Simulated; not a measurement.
**Ca2Re: one candidate structure**

Where does Ca2Re go from the start given, AlB2 type (P6/mmm, No. 191)?

Computed with an electronic-structure code (DFT PBE, scalar-relativistic, plane waves, PAW, unless a step's input says otherwise).

### 1 The starting structure

Symmetry: P6/mmm, No. 191, hexagonal system. The conventional cell has a = 4.140 Å, b = 4.140 Å, c = 4.471 Å, α = 90.00°, β = 90.00°, γ = 120.00°. Ca (site symmetry -6m2) is surrounded by 3 Ca at 2.39 Å. Re (site symmetry 6/mmm) is surrounded by 12 Ca at 3.27 Å.

Coordinates:

```cif
data_structure
_symmetry_space_group_name_H-M 'P6/mmm'
_symmetry_Int_Tables_number 191
_cell_length_a 4.1405
_cell_length_b 4.1405
_cell_length_c 4.4706
_cell_angle_alpha 90.000
_cell_angle_beta 90.000
_cell_angle_gamma 120.000
_cell_volume 66.37
loop_
_atom_site_label
_atom_site_type_symbol
_atom_site_symmetry_multiplicity
_atom_site_Wyckoff_symbol
_atom_site_fract_x
_atom_site_fract_y
_atom_site_fract_z
_atom_site_occupancy
Ca1 Ca 2 d 0.33333 0.66667 0.50000 1
Re1 Re 1 a 0.00000 0.00000 0.00000 1
```

### 2 A first look at the start

File input.yaml:

```yaml
crystal:
  lattice:
    - [4.1404673508, 0.0, 0.0]
    - [-2.0702336754, 3.5857499093, 0.0]
    - [0.0, 0.0, 4.4706042824]
  atoms:
    - { symbol: Ca, position: [0.3333333333, 0.6666666667, 0.5] }
    - { symbol: Ca, position: [0.6666666667, 0.3333333333, 0.5] }
    - { symbol: Re, position: [0.0, 0.0, 0.0] }
basis:
  ecutwfc: 420
kpoints:
  mp_grid: { grid: [6, 6, 4] }
hamiltonian:
  xc: pbe
scf:
  occupations: { method: gaussian, width: 0.1 }
  lower_state_search: "off"
output:
  forces: true
  stress: true
  eigenvalues: true
```

On the command line:

```console
> dft run input.yaml --threads 1 --pin off --max-ram 2560MiB --backend cpu --events-out ev --progress --plain --runs-dir out
```

The log of the run, shortened:

```text
Warning: RAYON_NUM_THREADS=1 ignored (pool sized by the plan → 1); use --threads N
[...]
Pseudopotentials: kind: paw
Pseudopotential: Ca, paw, valence charge 10, recommended cutoff 420 eV (normal), Ca.paw
Pseudopotential: Re, paw, valence charge 15, recommended cutoff 420 eV (normal), Re.paw
Functional definition: PBE
[...]
Crystal: 3 atoms, lattice volume = 66.374 Å³
Basis set: ecut = 420 eV, 1275 PW (Γ), exchange–correlation on 60×60×60 points (8 copies of the dense FFT grid, shifted against one another)
Bands: 22, of which v1, the nominal top of the filled ones, is band 18 counted from 1 (17 counted from 0)
Symmetry: 24 space group operations
Space group: P6/mmm (ITA 191), of the structure as read, at distance tolerance 4.0e-5 Å
k-points: 21 of 144
[...]
SCF iter   1: F=—  HF=-14495.294022 eV  |F-HF|=—  |Δ(HF+E_count)|=         —  Δρ=7.36e-3  dr2=1.57e-2  ethr=1.77e-3  ⟨swp⟩=6.3  Hψ=2304  notcnv=0
[...]
SCF iter   7: F=-14495.294428 eV  HF=-14495.294428 eV  |F-HF|=9.61e-9  |Δ(HF+E_count)|=   2.49e-8  Δρ=3.72e-6  dr2=1.66e-8  ethr=2.86e-10  ⟨swp⟩=4.4  Hψ=1576  notcnv=0
[...]
SCF converged after 7 iterations
Free energy (F): -14495.294428 eV
[...]
E sigma→0 (E₀):  -14495.288139 eV
Entropy (-TS):   -0.012577 eV (-4.192 meV/atom)
Fermi energy:    11.386304 eV
[...]
--- Forces (eV/Å), atoms counted from 1 ---
  atom   1  Ca    -0.00000000     0.00000000     0.00000000
  atom   2  Ca    -0.00000000    -0.00000000     0.00000000
  atom   3  Re     0.00000000    -0.00000000     0.00000000
[...]
--- Stress (GPa, compression-positive) ---
       14.027828       0.000000       0.000000
        0.000000      14.027828       0.000000
        0.000000       0.000000     -20.396813
  P = ⅓ Tr σ = 2.5529 GPa (25.529 kbar)
--- Band table (eV; the first three rows and the last of 21) ---
  k-point 0: bands = ["-67.7387", "-30.0953", "-29.6357", "-29.6357", "-29.5046", "-28.7683", "-11.9890", "-11.9890", "-10.6980", "-9.7400", "-9.5454", "-9.5454", "6.3876", "9.4135", "11.0688", "11.0688", "11.1906", "11.1906", "13.6367", "13.6367", "13.6798", "13.6798"]
[...]
```

Run time: 2.5 s. Hardware: 1 thread of Intel Xeon Platinum 8259CL at 2.50GHz (Skylake/Cascade Lake), shared host; peak memory 0.39 GiB.

Read-out: pressure 2.6 GPa, largest force 0.00 eV/Å, gap on this mesh none (metal). The gap decides the next run's mesh: 12×12×10 points.

### 3 Full relaxation

input.yaml, as its differences from that of step 2:

```diff
@@ -12,3 +12,3 @@
 kpoints:
-  mp_grid: { grid: [6, 6, 4] }
+  mp_grid: { grid: [12, 12, 10] }
 hamiltonian:
@@ -17,3 +17,2 @@
   occupations: { method: gaussian, width: 0.1 }
-  lower_state_search: "off"
 output:
@@ -22 +21,6 @@
   eigenvalues: true
+relax:
+  adjacent_minimum: "off"
+  f_tol: 0.01
+  max_steps: 80
+  cell: { stress_tol: 0.05 }
```

On the command line:

```console
> dft run input.yaml --threads 1 --pin off --max-ram 2560MiB --backend cpu --events-out ev --progress --plain --runs-dir out
```

The log of the run:

```text
Warning: RAYON_NUM_THREADS=1 ignored (pool sized by the plan → 1); use --threads N
Engine: dft, x86_64-unknown-linux-gnu
[... 4 set-up lines as earlier in the session ...]
  parameter kappa = 0.804
  parameter beta = 0.06672455060314922
  exchange = pbe_x(kappa = kappa, mu = beta*pi^2/3)
  correlation = pbe_c(beta = beta)
Crystal: 3 atoms, lattice volume = 66.374 Å³
Basis set: ecut = 420 eV, 1275 PW (Γ), exchange–correlation on 60×60×60 points (8 copies of the dense FFT grid, shifted against one another)
Bands: 22, of which v1, the nominal top of the filled ones, is band 18 counted from 1 (17 counted from 0)
[... 2 set-up lines as earlier in the session ...]
k-points: 114 of 1440
Non-local potential: Ca, projectors of the file, l = 0: 3, l = 1: 2, l = 2: 2
Non-local potential: Re, projectors of the file, l = 0: 3, l = 1: 2, l = 2: 2, l = 3: 1
PAW form: soft (Blöchl's): semilocal exchange-correlation on the pseudo side does not see the compensation charge
PAW one-centre angular grid: Ca, 110 points (default); XC on 64 Gauss nodes
PAW one-centre angular grid: Re, 590 points (default); XC on 64 Gauss nodes
Initial density: superposition of atomic densities (neutral atoms: chi_scale 0, normalization atom), corrected by the library's trained network
Initial wavefunctions: pseudopotential atomic-orbital guess
Functional: x = pbe(κ = 0.804, μ = 0.2195149727645171), c = pbe(β = 0.06672455060314922)
SCF iter   1: F=—  HF=-14495.291164 eV  |F-HF|=—  |Δ(HF+E_count)|=         —  Δρ=7.92e-3  dr2=2.16e-2  ethr=1.77e-3  ⟨swp⟩=6.4  Hψ=12731  notcnv=0
preconditioner: auto → Kerker (q_TF=auto, 2.452 Å⁻¹)  [metal: Δε(μ)=0.014 eV  Ē_g=2.841 eV  σ=0.100 eV  W_gap=0.08  n_scr=20 (ndim 8)  ℏωp=15.1 eV  f_vac=0.000  D(μ)=2.36/eV (n_scr^D=20)]
SCF iter   2: F=—  HF=-14495.291279 eV  |F-HF|=—  |Δ(HF+E_count)|=   1.15e-4  Δρ=4.61e-3  dr2=7.86e-3  ethr=6.17e-5  ⟨swp⟩=1.1  Hψ=3463  notcnv=0
SCF iter   3: F=—  HF=-14495.291113 eV  |F-HF|=—  |Δ(HF+E_count)|=   1.66e-4  Δρ=5.50e-4  dr2=2.03e-4  ethr=2.24e-5  ⟨swp⟩=2.1  Hψ=3069  notcnv=0
SCF iter   4: F=—  HF=-14495.291128 eV  |F-HF|=—  |Δ(HF+E_count)|=   1.45e-5  Δρ=1.62e-4  dr2=2.40e-5  ethr=5.81e-7  ⟨swp⟩=2.3  Hψ=3256  notcnv=0
SCF iter   5: F=—  HF=-14495.290808 eV  |F-HF|=—  |Δ(HF+E_count)|=   3.20e-4  Δρ=5.22e-5  dr2=2.82e-6  ethr=6.87e-8  ⟨swp⟩=2.0  Hψ=3762  notcnv=0
SCF iter   6: F=—  HF=-14495.290808 eV  |F-HF|=—  |Δ(HF+E_count)|=   2.93e-7  Δρ=1.22e-5  dr2=1.22e-7  ethr=8.06e-9  ⟨swp⟩=2.0  Hψ=2970  notcnv=0
SCF iter   7: F=-14495.290808 eV  HF=-14495.290808 eV  |F-HF|=3.25e-9  |Δ(HF+E_count)|=   4.31e-9  Δρ=2.86e-6  dr2=8.55e-9  ethr=2.86e-10  ⟨swp⟩=4.6  Hψ=8359  notcnv=0
the search or the solves at the SCF's close seem to have found levels that the self-consistency loop had missed (the run counts 1). By its estimate they hold under 1e-12 electrons; where the run keeps them, the occupations were computed again with them
SCF 1 converged in 7 iterations: F = -14495.290808 eV  dr2 = 8.55e-9
relax step   1: F+E_penalty+E_count = -14495.29080781 eV  Δ(F+E_penalty+E_count) = +0.000e0 eV  max|allowed force component| = 8.943e-17 eV/Å  Δτ_max = 0.0000 Å  P = +2.486 GPa  Ω = 66.374 Å³  (7 SCF iters, dr2 threshold 1.00e-7 eV, accepted)
Crystal: 3 atoms, lattice volume = 66.213 Å³
Basis set: ecut = 420 eV, 1269 PW (Γ), exchange–correlation on 60×60×60 points (8 copies of the dense FFT grid, shifted against one another)
Initial density: handed on by an earlier stage of this run
Initial wavefunctions: those handed on with the density
iter 1 solved again at ethr=3.01e-4 eV; its pass at ethr=3.10e-3 eV (dr2=1.05e-1 eV) is discarded
SCF iter   1: F=—  HF=-14495.963441 eV  |F-HF|=—  |Δ(HF+E_count)|=         —  Δρ=8.53e-3  dr2=1.06e-1  ethr=3.01e-4  ⟨swp⟩=1.0  Hψ=15539  notcnv=0
preconditioner: auto → Kerker (q_TF=auto, 2.453 Å⁻¹)  [metal: Δε(μ)=0.013 eV  Ē_g=2.993 eV  σ=0.100 eV  W_gap=0.07  n_scr=20 (ndim 8)  ℏωp=15.1 eV  f_vac=0.000  D(μ)=2.07/eV (n_scr^D=20)]
SCF iter   2: F=—  HF=-14495.953709 eV  |F-HF|=—  |Δ(HF+E_count)|=   9.73e-3  Δρ=3.92e-3  dr2=1.69e-2  ethr=3.01e-4  ⟨swp⟩=1.4  Hψ=2560  notcnv=0
SCF iter   3: F=—  HF=-14495.952066 eV  |F-HF|=—  |Δ(HF+E_count)|=   1.64e-3  Δρ=1.07e-3  dr2=9.65e-4  ethr=4.84e-5  ⟨swp⟩=1.9  Hψ=2656  notcnv=0
SCF iter   4: F=—  HF=-14495.951983 eV  |F-HF|=—  |Δ(HF+E_count)|=   8.27e-5  Δρ=1.94e-4  dr2=3.67e-5  ethr=2.76e-6  ⟨swp⟩=2.0  Hψ=3118  notcnv=0
SCF iter   5: F=—  HF=-14495.951708 eV  |F-HF|=—  |Δ(HF+E_count)|=   2.75e-4  Δρ=4.81e-5  dr2=2.72e-6  ethr=1.05e-7  ⟨swp⟩=2.1  Hψ=3265  notcnv=0
SCF iter   6: F=-14495.951708 eV  HF=-14495.951708 eV  |F-HF|=3.85e-8  |Δ(HF+E_count)|=   3.62e-7  Δρ=1.18e-5  dr2=1.50e-7  ethr=8.57e-10  ⟨swp⟩=6.0  Hψ=11134  notcnv=0
SCF 2 converged in 6 iterations: F = -14495.951708 eV  dr2 = 1.50e-7
relax step   2: F+E_penalty+E_count = -14495.95170771 eV  Δ(F+E_penalty+E_count) = -6.609e-1 eV  max|allowed force component| = 1.419e-16 eV/Å  Δτ_max = 0.0000 Å  P = +2.824 GPa  Ω = 66.213 Å³  energy of the carried Pulay correction = +3.603e-5 eV  (6 SCF iters, dr2 threshold 3.00e-7 eV, accepted)
Crystal: 3 atoms, lattice volume = 66.705 Å³
Basis set: ecut = 420 eV, 1315 PW (Γ), exchange–correlation on 60×60×60 points (8 copies of the dense FFT grid, shifted against one another)
iter 1 solved again at ethr=3.09e-4 eV; its pass at ethr=3.10e-3 eV (dr2=1.08e-1 eV) is discarded
SCF iter   1: F=—  HF=-14496.633133 eV  |F-HF|=—  |Δ(HF+E_count)|=         —  Δρ=9.05e-3  dr2=1.10e-1  ethr=3.09e-4  ⟨swp⟩=1.0  Hψ=15659  notcnv=0
preconditioner: auto → Kerker (q_TF=auto, 2.450 Å⁻¹)  [metal: Δε(μ)=0.048 eV  Ē_g=3.060 eV  σ=0.100 eV  W_gap=0.26  n_scr=20 (ndim 8)  ℏωp=15.1 eV  f_vac=0.000  D(μ)=2.00/eV (n_scr^D=20)]
SCF iter   2: F=—  HF=-14496.623185 eV  |F-HF|=—  |Δ(HF+E_count)|=   9.95e-3  Δρ=4.07e-3  dr2=1.72e-2  ethr=3.09e-4  ⟨swp⟩=1.7  Hψ=2602  notcnv=0
SCF iter   3: F=—  HF=-14496.621968 eV  |F-HF|=—  |Δ(HF+E_count)|=   1.22e-3  Δρ=1.01e-3  dr2=7.02e-4  ethr=4.91e-5  ⟨swp⟩=2.0  Hψ=2804  notcnv=0
SCF iter   4: F=—  HF=-14496.622022 eV  |F-HF|=—  |Δ(HF+E_count)|=   5.37e-5  Δρ=1.84e-4  dr2=2.31e-5  ethr=2.00e-6  ⟨swp⟩=2.0  Hψ=2971  notcnv=0
SCF iter   5: F=—  HF=-14496.621803 eV  |F-HF|=—  |Δ(HF+E_count)|=   2.19e-4  Δρ=3.87e-5  dr2=1.59e-6  ethr=6.61e-8  ⟨swp⟩=2.4  Hψ=3590  notcnv=0
SCF iter   6: F=-14496.621802 eV  HF=-14496.621802 eV  |F-HF|=7.42e-8  |Δ(HF+E_count)|=   2.44e-7  Δρ=8.46e-6  dr2=1.19e-7  ethr=8.57e-10  ⟨swp⟩=5.4  Hψ=11410  notcnv=0
SCF 3 converged in 6 iterations: F = -14496.621802 eV  dr2 = 1.19e-7
relax step   3: F+E_penalty+E_count = -14496.62180242 eV  Δ(F+E_penalty+E_count) = -6.701e-1 eV  max|allowed force component| = 2.282e-16 eV/Å  Δτ_max = 0.0000 Å  P = +2.444 GPa  Ω = 66.705 Å³  energy of the carried Pulay correction = -5.945e-5 eV  (6 SCF iters, dr2 threshold 3.00e-7 eV, accepted)
[... from here on, the SCF cycles and remarks between the steps are left out ...]
relax step   4: F+E_penalty+E_count = -14497.15833842 eV  Δ(F+E_penalty+E_count) = -5.365e-1 eV  max|allowed force component| = 1.357e-16 eV/Å  Δτ_max = 0.0000 Å  P = +2.611 GPa  Ω = 66.615 Å³  energy of the carried Pulay correction = -3.767e-5 eV  (6 SCF iters, dr2 threshold 3.00e-7 eV, accepted)
relax step   5: F+E_penalty+E_count = -14497.69271590 eV  Δ(F+E_penalty+E_count) = -5.344e-1 eV  max|allowed force component| = 8.327e-17 eV/Å  Δτ_max = 0.0000 Å  P = +2.457 GPa  Ω = 66.589 Å³  energy of the carried Pulay correction = -2.881e-5 eV  (6 SCF iters, dr2 threshold 3.00e-7 eV, accepted)
relax step   6: F+E_penalty+E_count = -14498.27034706 eV  Δ(F+E_penalty+E_count) = -5.776e-1 eV  max|allowed force component| = 2.776e-17 eV/Å  Δτ_max = 0.0000 Å  P = +2.421 GPa  Ω = 65.783 Å³  energy of the carried Pulay correction = +1.377e-4 eV  (6 SCF iters, dr2 threshold 3.00e-7 eV, accepted)
relax step   7: F+E_penalty+E_count = -14498.80742494 eV  Δ(F+E_penalty+E_count) = -5.371e-1 eV  max|allowed force component| = 7.401e-17 eV/Å  Δτ_max = 0.0000 Å  P = +2.810 GPa  Ω = 64.258 Å³  energy of the carried Pulay correction = +4.548e-4 eV  (6 SCF iters, dr2 threshold 3.00e-7 eV, accepted)
relax step   8: F+E_penalty+E_count = -14499.20756768 eV  Δ(F+E_penalty+E_count) = -4.001e-1 eV  max|allowed force component| = 4.318e-17 eV/Å  Δτ_max = 0.0000 Å  P = +3.160 GPa  Ω = 62.646 Å³  energy of the carried Pulay correction = +7.980e-4 eV  (6 SCF iters, dr2 threshold 3.00e-7 eV, accepted)
relax step   9: F+E_penalty+E_count = -14499.26517999 eV  Δ(F+E_penalty+E_count) = -5.761e-2 eV  max|allowed force component| = 7.401e-17 eV/Å  Δτ_max = 0.0000 Å  P = -4.677 GPa  Ω = 68.006 Å³  energy of the carried Pulay correction = -2.979e-4 eV  (6 SCF iters, dr2 threshold 3.00e-7 eV, accepted)
relax step  10: F+E_penalty+E_count = -14499.32982370 eV  Δ(F+E_penalty+E_count) = -6.464e-2 eV  max|allowed force component| = 8.018e-17 eV/Å  Δτ_max = 0.0000 Å  P = +1.332 GPa  Ω = 62.303 Å³  energy of the carried Pulay correction = +8.756e-4 eV  (6 SCF iters, dr2 threshold 3.00e-7 eV, accepted)
relax step  11: F+E_penalty+E_count = -14499.35351122 eV  Δ(F+E_penalty+E_count) = -2.369e-2 eV  max|allowed force component| = 5.243e-17 eV/Å  Δτ_max = 0.0000 Å  P = -0.027 GPa  Ω = 63.697 Å³  energy of the carried Pulay correction = +5.786e-4 eV  (6 SCF iters, dr2 threshold 3.00e-7 eV, accepted)
relax step  12: F+E_penalty+E_count = -14499.35437340 eV  Δ(F+E_penalty+E_count) = -8.622e-4 eV  max|allowed force component| = 3.701e-17 eV/Å  Δτ_max = 0.0000 Å  P = +0.013 GPa  Ω = 63.572 Å³  energy of the carried Pulay correction = +6.050e-4 eV  (6 SCF iters, dr2 threshold 3.00e-7 eV, accepted)
relax step  13: F+E_penalty+E_count = -14499.48177989 eV  Δ(F+E_penalty+E_count) = -1.274e-1 eV  max|allowed force component| = 3.701e-17 eV/Å  Δτ_max = 0.0000 Å  P = +2.761 GPa  Ω = 63.572 Å³  stress off target by 4.15e0 GPa  SCF on the basis re-selected at this cell (its energy is not comparable with the rows above)  (8 SCF iters)
relax step  14: F+E_penalty+E_count = -14499.51432466 eV  Δ(F+E_penalty+E_count) = -3.254e-2 eV  max|allowed force component| = 5.551e-17 eV/Å  Δτ_max = 0.0000 Å  P = +0.840 GPa  Ω = 65.255 Å³  energy of the carried Pulay correction = -3.548e-4 eV  (6 SCF iters, dr2 threshold 3.00e-7 eV, accepted)
relax step  15: F+E_penalty+E_count = -14499.51735668 eV  Δ(F+E_penalty+E_count) = -3.032e-3 eV  max|allowed force component| = 7.401e-17 eV/Å  Δτ_max = 0.0000 Å  P = -0.188 GPa  Ω = 66.274 Å³  energy of the carried Pulay correction = -5.672e-4 eV  (6 SCF iters, dr2 threshold 3.00e-7 eV, accepted)
relax step  16: F+E_penalty+E_count = -14499.51758194 eV  Δ(F+E_penalty+E_count) = -2.253e-4 eV  max|allowed force component| = 1.850e-17 eV/Å  Δτ_max = 0.0000 Å  P = -0.006 GPa  Ω = 66.087 Å³  energy of the carried Pulay correction = -5.285e-4 eV  (6 SCF iters, dr2 threshold 2.00e-7 eV, accepted)
iter 1 solved again at ethr=3.89e-6 eV; its pass at ethr=3.10e-3 eV (dr2=1.36e-3 eV) is discarded
SCF iter   1: F=—  HF=-14499.518141 eV  |F-HF|=—  |Δ(HF+E_count)|=         —  Δρ=8.51e-5  dr2=5.93e-7  ethr=3.89e-6  ⟨swp⟩=2.7  Hψ=17452  notcnv=0
eigensolver tolerance schedule: the retry pair's looser diagonalisation over-reported the residual by 2295.44 of it (diagonalisation noise at an unbounded share of the residual, at the tolerance the schedule requests for it); recorded, not acted on — ethr = c·dr2/N_el stays at c = 1.0e-1
preconditioner: auto → Kerker (q_TF=auto, 2.454 Å⁻¹)  [metal: Δε(μ)=0.002 eV  Ē_g=3.406 eV  σ=0.100 eV  W_gap=0.01  n_scr=14 (ndim 8)  ℏωp=15.1 eV  f_vac=0.000  D(μ)=1.98/eV (n_scr^D=8)]
SCF iter   2: F=—  HF=-14499.518125 eV  |F-HF|=—  |Δ(HF+E_count)|=   1.59e-5  Δρ=4.33e-5  dr2=1.48e-7  ethr=1.69e-9  ⟨swp⟩=2.1  Hψ=4508  notcnv=0
SCF iter   3: F=—  HF=-14499.518125 eV  |F-HF|=—  |Δ(HF+E_count)|=   6.18e-7  Δρ=2.46e-6  dr2=1.30e-9  ethr=4.22e-10  ⟨swp⟩=2.0  Hψ=4460  notcnv=0
SCF iter   4: F=—  HF=-14499.518125 eV  |F-HF|=—  |Δ(HF+E_count)|=   1.39e-9  Δρ=6.15e-7  dr2=1.21e-10  ethr=3.72e-12  ⟨swp⟩=2.0  Hψ=3085  notcnv=0
iter 5 did not close the SCF: its close was put off for the readings that it lacked (scf_convergence_deferred on its scf_iter line)
SCF iter   5: F=-14499.518125 eV  HF=-14499.518125 eV  |F-HF|=7.28e-12  |Δ(HF+E_count)|=  6.91e-11  Δρ=1.18e-7  dr2=8.15e-12  ethr=1.00e-12  ⟨swp⟩=1.0  Hψ=2508  notcnv=0
SCF iter   6: F=-14499.518125 eV  HF=-14499.518125 eV  |F-HF|=3.64e-12  |Δ(HF+E_count)|=  7.28e-12  Δρ=2.91e-8  dr2=7.67e-13  ethr=1.00e-12  ⟨swp⟩=3.9  Hψ=9744  notcnv=0
SCF 17 converged in 6 iterations: F = -14499.518125 eV  dr2 = 7.67e-13
relax step  17: F+E_penalty+E_count = -14499.51812548 eV  Δ(F+E_penalty+E_count) = -5.435e-4 eV  max|allowed force component| = 1.850e-17 eV/Å  Δτ_max = 0.0000 Å  P = -0.006 GPa  Ω = 66.087 Å³  stress off target by 1.06e-2 GPa  SCF on the basis re-selected at this cell (its energy is not comparable with the rows above)  (6 SCF iters)
basis re-selected at this cell: Δ(F+E_penalty+E_count) = -5.435e-4 eV, ΔP = +0.000 GPa vs the last step (what re-selecting the basis moved, of the pressure what is left beyond the Pulay correction that the steps carried, after the strain that the cell walked since its last selection, with what the two solves' SCF thresholds leave and, on support functions, any second-order correction that the steps lacked; it is no measure of the basis error at this ecutwfc). This SCF's stress stands 1.06e-2 GPa from its target on what of the cell is left free (relax.cell.stress_tol is 5.00e-2 GPa) and its largest allowed force component is 1.85e-17 eV/Å (relax.f_tol is 1.00e-2 eV/Å): within both
SCF converged after 6 iterations
Free energy (F): -14499.518125 eV
Harris-Foulkes:  -14499.518125 eV  (|F-HF|=3.64e-12)
Internal energy: -14499.508248 eV  (E = F + TS)
E sigma→0 (E₀):  -14499.513187 eV
Entropy (-TS):   -0.009877 eV (-3.292 meV/atom)
Fermi energy:    11.961396 eV
--- Per-component energies (eV) ---
  E_band       = -429.473857
  E_kinetic    = 1096.357671
  E_local      = -2513.318815  (includes V_loc(G=0)·N_el)
  E_nonlocal   = 181.095934
  E_hartree    = 862.177199
  E_xc         = -676.798564
  E_vxc        = -644.533990  (∫ρ·V_xc dr)
  E_paw        = -10376.639985  (= ΣΔE_a)
  E_vpaw       = -273.428980  (= ΣTr[D̂ρ^β])
  E_aug_tail   = -0.000088  (compensation charges beyond the density's cutoff)
  E_ewald      = -3072.381600
  E_smearing   = -0.009877  (= −TS)
  E_closure    = 0.000000  (closes the sum)
  Σ components = -14499.518125   (vs F -14499.518125, Δ=0.00e0)
--- Forces (eV/Å), atoms counted from 1 ---
  atom   1  Ca     0.00000000     0.00000000     0.00000000
  atom   2  Ca    -0.00000000    -0.00000000    -0.00000000
  atom   3  Re     0.00000000    -0.00000000     0.00000000
  max |Σ_I F_I| component: 1.25e-30 eV/Å
--- Stress (GPa, compression-positive) ---
       -0.003367       0.000000       0.000000
        0.000000      -0.003367      -0.000000
       -0.000000      -0.000000      -0.010567
  P = ⅓ Tr σ = -0.0058 GPa (-0.058 kbar)
--- Band table (eV; the first three rows and the last of 114) ---
  k-point 0: bands = ["-67.2591", "-29.0583", "-29.0583", "-28.9508", "-28.9353", "-28.7896", "-10.1556", "-10.1556", "-9.6077", "-9.6077", "-9.3675", "-9.2682", "6.1832", "9.2086", "10.8372", "10.8372", "12.1404", "12.1404", "13.2432", "13.3890", "13.8303", "13.8303"]
  k-point 1: bands = ["-67.2561", "-29.0529", "-29.0529", "-28.9921", "-28.9252", "-28.7690", "-10.1337", "-10.1337", "-9.5915", "-9.5915", "-9.5202", "-9.4076", "6.4748", "9.5426", "10.8309", "10.8309", "11.8077", "11.8077", "13.5631", "13.8344", "13.9850", "13.9850"]
  k-point 2: bands = ["-67.2483", "-29.1285", "-29.0388", "-29.0388", "-28.8679", "-28.7144", "-10.0755", "-10.0755", "-9.9058", "-9.7614", "-9.5488", "-9.5488", "7.2711", "10.4698", "10.7878", "10.7878", "11.1087", "11.1087", "14.2217", "14.2217", "14.3939", "14.8528"]
  k-point 113: bands = ["-67.2277", "-29.4729", "-29.0019", "-29.0019", "-28.6421", "-28.6421", "-10.7282", "-10.7282", "-9.9883", "-9.6802", "-9.6802", "-9.3587", "9.6684", "9.7652", "9.7652", "12.0378", "12.0378", "12.1674", "12.1674", "12.9736", "14.9680", "14.9680"]
--- Relaxed structure (15 steps of the walk, 15 accepted, 2 SCFs on fresh bases) ---
  F+E_penalty+E_count = -14499.51812548 eV   max|allowed force component| = 1.850e-17 eV/Å   (the final SCF, on the basis selected at the relaxed cell)
  cell:  # Å, volume = 66.0872 Å³
    - [5.227365276417423, 0.0, 0.0]
    - [-2.6136826382087115, 4.527031124238152, 0.0]
    - [0.0, 0.0, 2.792679130894969]
  atoms:
    - { symbol: Ca, position: [0.3333333333333333, 0.6666666666666666, 0.5000000000000001] }
    - { symbol: Ca, position: [0.6666666666666666, 0.3333333333333333, 0.5000000000000001] }
    - { symbol: Re, position: [-1.347339788513943e-34, 1.9115773111557822e-34, 0.0] }
```

It took 3 min on 1 thread of Intel Xeon Platinum 8259CL at 2.50GHz (Skylake/Cascade Lake), shared host; peak memory 0.5 GiB.

Step by step:

| step | E - E(step 1) (eV/cell) | largest force component (eV/Å) | pressure (GPa) | volume (Å³) |
| --- | --- | --- | --- | --- |
| 1 | 0.0000 | 0.0000 | 2.49 | 66.37 |
| 2 | -0.6609 | 0.0000 | 2.82 | 66.21 |
| 3 | -1.3310 | 0.0000 | 2.44 | 66.71 |
| 4 | -1.8675 | 0.0000 | 2.61 | 66.61 |
| 5 | -2.4019 | 0.0000 | 2.46 | 66.59 |
| 6 | -2.9795 | 0.0000 | 2.42 | 65.78 |
| 7 | -3.5166 | 0.0000 | 2.81 | 64.26 |
| 8 | -3.9168 | 0.0000 | 3.16 | 62.65 |
| 9 | -3.9744 | 0.0000 | -4.68 | 68.01 |
| 10 | -4.0390 | 0.0000 | 1.33 | 62.30 |
| 11 | -4.0627 | 0.0000 | -0.03 | 63.70 |
| 12 | -4.0636 | 0.0000 | 0.01 | 63.57 |
| 13 | -4.1910 | 0.0000 | 2.76 | 63.57 |
| 14 | -4.2235 | 0.0000 | 0.84 | 65.25 |
| 15 | -4.2265 | 0.0000 | -0.19 | 66.27 |
| 16 | -4.2268 | 0.0000 | -0.01 | 66.09 |
| 17 | -4.2273 | 0.0000 | -0.01 | 66.09 |

Step 1 is the start. Steps 13, 17 each repeat the geometry before them on a plane-wave basis chosen anew, so the energy can jump there without any move.

|  | before | after | change |
| --- | --- | --- | --- |
| a (Å) | 4.140 | 5.227 | +26.3 % |
| b (Å) | 4.140 | 5.227 | +26.3 % |
| c (Å) | 4.471 | 2.793 | -37.5 % |
| volume (Å³/atom) | 22.12 | 22.03 | -0.4 % |
| shortest distance (Å) | 2.390 | 2.793 | +16.8 % |
| space group (0.01 Å) | P6/mmm | P6/mmm | same |

The run keeps the 24 symmetry operations of the start, so it could not have lowered the symmetry.

(Continued in part 2 of 2.)
